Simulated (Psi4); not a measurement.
# NBrO (nitrosyl bromide): B3LYP/6-31G(d) (spherical functions, sweep point 7)

What is the vertical ionisation energy of NBrO (nitrosyl bromide) at B3LYP/6-31G* (spherical functions, sweep point 7)? 

The results are computed with Psi4 1.11.

4 further runs of the same task are left out: 4 set aside as unsound or not needed.

## (1) Starting point

The species is NBrO (3 atoms), meant as a singlet with charge 0. As SMILES, `O=NBr`. The coordinates come from a GFN2-xTB relaxation.

Bond lengths: O1–N2 1.157 Å, N2–Br3 1.983 Å. Angles: O1–N2–Br3 116.9°.

## (2) The energy at B3LYP/6-31G(d) (spherical functions, sweep point 7)

input.in reads:

```
memory 1600 mb

molecule geom {
  O      1.77770316    -1.20664682     0.84816578
  N     -0.14127593    -1.09995289    -0.19558665
  Br    -1.63642723     2.30659971    -0.65257912
  units au
  symmetry c1
}

set puream true
set scf_type pk
set dft_radial_points 150
set dft_spherical_points 974

result, w = energy("b3lyp/6-31G*", return_wfn=True)
print_variables()
```

Command:

```
psi4 input.in input.out -n 1
```

input.out:

```text
[...]
  Running in c1 symmetry.
[...]
  Nuclear repulsion =  145.618835837155189
[...]
  Multiplicity = 1
[...]
  Nalpha       = 25
  Nbeta        = 25
[...]
    Number of basis functions: 60
[...]
   @RKS iter   1: -2703.42666105249373   -1.44538e+00   2.47925e-02 ADIIS/DIIS
[...]
   @RKS iter  10: -2703.76247984377960   -3.62870e-08   5.86425e-07 DIIS
[...]
    Orbital Energies [Eh]
    ---------------------
    Doubly Occupied:
       1A   -482.826375     2A    -62.522519     3A    -56.341346
       4A    -56.338765     5A    -56.337893     6A    -19.302501
       7A    -14.547777     8A     -8.719622     9A     -6.548261
      10A     -6.538714    11A     -6.535873    12A     -2.642652
      13A     -2.640445    14A     -2.638242    15A     -2.630718
      16A     -2.630577    17A     -1.275781    18A     -0.819705
      19A     -0.687225    20A     -0.549636    21A     -0.540476
      22A     -0.524521    23A     -0.313220    24A     -0.304839
      25A     -0.285785
[...]
  @RKS Final Energy: -2703.76247984377960
   => Energetics <=
    Nuclear Repulsion Energy =            145.6188358371551885
    One-Electron Energy =               -4048.2534501490054026
    Two-Electron Energy =                1284.7174314207395582
    DFT Exchange-Correlation Energy =     -85.8452969526687468
    Empirical Dispersion Energy =           0.0000000000000000
    VV10 Nonlocal Energy =                  0.0000000000000000
    Total Energy =                      -2703.7624798437796017
[...]
 Multipole Moments:
 ------------------------------------------------------------------------------------
     Multipole            Electronic (a.u.)      Nuclear  (a.u.)        Total (a.u.)
 ------------------------------------------------------------------------------------
 L = 1.  Multiply by 2.5417464519 to convert [e a0] to [Debye]
 Dipole X            :         -3.1090314            3.3163289            0.2072975
 Dipole Y            :          3.9979321           -4.2751140           -0.2771819
 Dipole Z            :         -0.0000000           -0.0000000           -0.0000000
 Magnitude           :                                                    0.3461243
[...]
```

Wall time 7.2 s (1 thread of AMD EPYC 9R14 (Zen 4), shared host); peak memory 0.81 GiB.

## (3) The doublet cation, same level

brno.dat reads:

```
memory 1.6 GB

molecule molecule1 {
  1 2
  O      1.77770316    -1.20664682     0.84816578
  N     -0.14127593    -1.09995289    -0.19558665
  Br    -1.63642723     2.30659971    -0.65257912
  units au
  symmetry c1
}

set globals {
  basis                6-31G*
  reference            uks
  puream               true
  scf_type             pk
  dft_radial_points    150
  dft_spherical_points 974
  maxiter              150
}

e_tot, wfn = energy("b3lyp", return_wfn=True)
```

Command:

```
psi4 brno.dat brno.out -n 1
```

brno.out:

```text
[...]
  Running in c1 symmetry.
[...]
  Nuclear repulsion =  145.618835837155189
[...]
  Multiplicity = 2
[...]
  Nalpha       = 25
  Nbeta        = 24
[...]
    Number of basis functions: 60
[...]
   @UKS iter   1: -2703.06212697120282   -1.08085e+00   2.40998e-02 ADIIS/DIIS
[...]
   @UKS iter  15: -2703.36906344712315   -4.96684e-08   6.04936e-07 DIIS
[...]
   @S^2 Observed:                7.695406674E-01
[...]
    Orbital Energies [Eh]
    ---------------------
    Alpha Occupied:
       1A   -483.157126     2A    -62.850653     3A    -56.672996
       4A    -56.665782     5A    -56.665350     6A    -19.639125
       7A    -14.874913     8A     -9.047050     9A     -6.883870
      10A     -6.861229    11A     -6.860007    12A     -2.975561
      13A     -2.969925    14A     -2.969038    15A     -2.951803
      16A     -2.951794    17A     -1.590864    18A     -1.135207
      19A     -0.996323    20A     -0.865981    21A     -0.840490
      22A     -0.840026    23A     -0.614948    24A     -0.601223
      25A     -0.598540
    Alpha Virtual:
[...]
  @UKS Final Energy: -2703.36906344712315
   => Energetics <=
    Nuclear Repulsion Energy =            145.6188358371551885
    One-Electron Energy =               -4032.4301722246605095
    Two-Electron Energy =                1268.9700004657411228
    DFT Exchange-Correlation Energy =     -85.5277275253594667
    Empirical Dispersion Energy =           0.0000000000000000
    VV10 Nonlocal Energy =                  0.0000000000000000
    Total Energy =                      -2703.3690634471236081
[...]
 Multipole Moments:
 ------------------------------------------------------------------------------------
     Multipole            Electronic (a.u.)      Nuclear  (a.u.)        Total (a.u.)
 ------------------------------------------------------------------------------------
 L = 1.  Multiply by 2.5417464519 to convert [e a0] to [Debye]
 Dipole X            :         -2.7970035            3.3163289            0.5193254
 Dipole Y            :          3.6198936           -4.2751140           -0.6552204
 Dipole Z            :          0.0000000           -0.0000000            0.0000000
 Magnitude           :                                                    0.8360697
[...]
```

Run time: 15 s. Hardware: 1 thread of AMD EPYC 9R14 (Zen 4), shared host; peak memory 0.81 GiB.

## (4) Results

Level: B3LYP/6-31G* (spherical functions, sweep point 7).

```
                                          quantity           value
                        singlet NBrO: total energy  -2703.76248 Eh
                       singlet NBrO: dipole moment          0.88 D
                         singlet NBrO: HOMO energy        -7.78 eV
                         singlet NBrO: LUMO energy        -3.69 eV
                       singlet NBrO: HOMO–LUMO gap         4.09 eV
                      doublet cation: total energy  -2703.36906 Eh
doublet cation: HOMO energy (highest over α and β)       -15.88 eV
 doublet cation: LUMO energy (lowest over α and β)       -13.64 eV
                              doublet cation: ⟨S²⟩           0.770
vertical ionisation energy (to the doublet cation)       10.705 eV
```

In words: The vertical ionisation energy comes to 10.71 eV (247 kcal/mol). The negative HOMO energy of the first species, 7.78 eV, lies 2.93 eV below that difference.
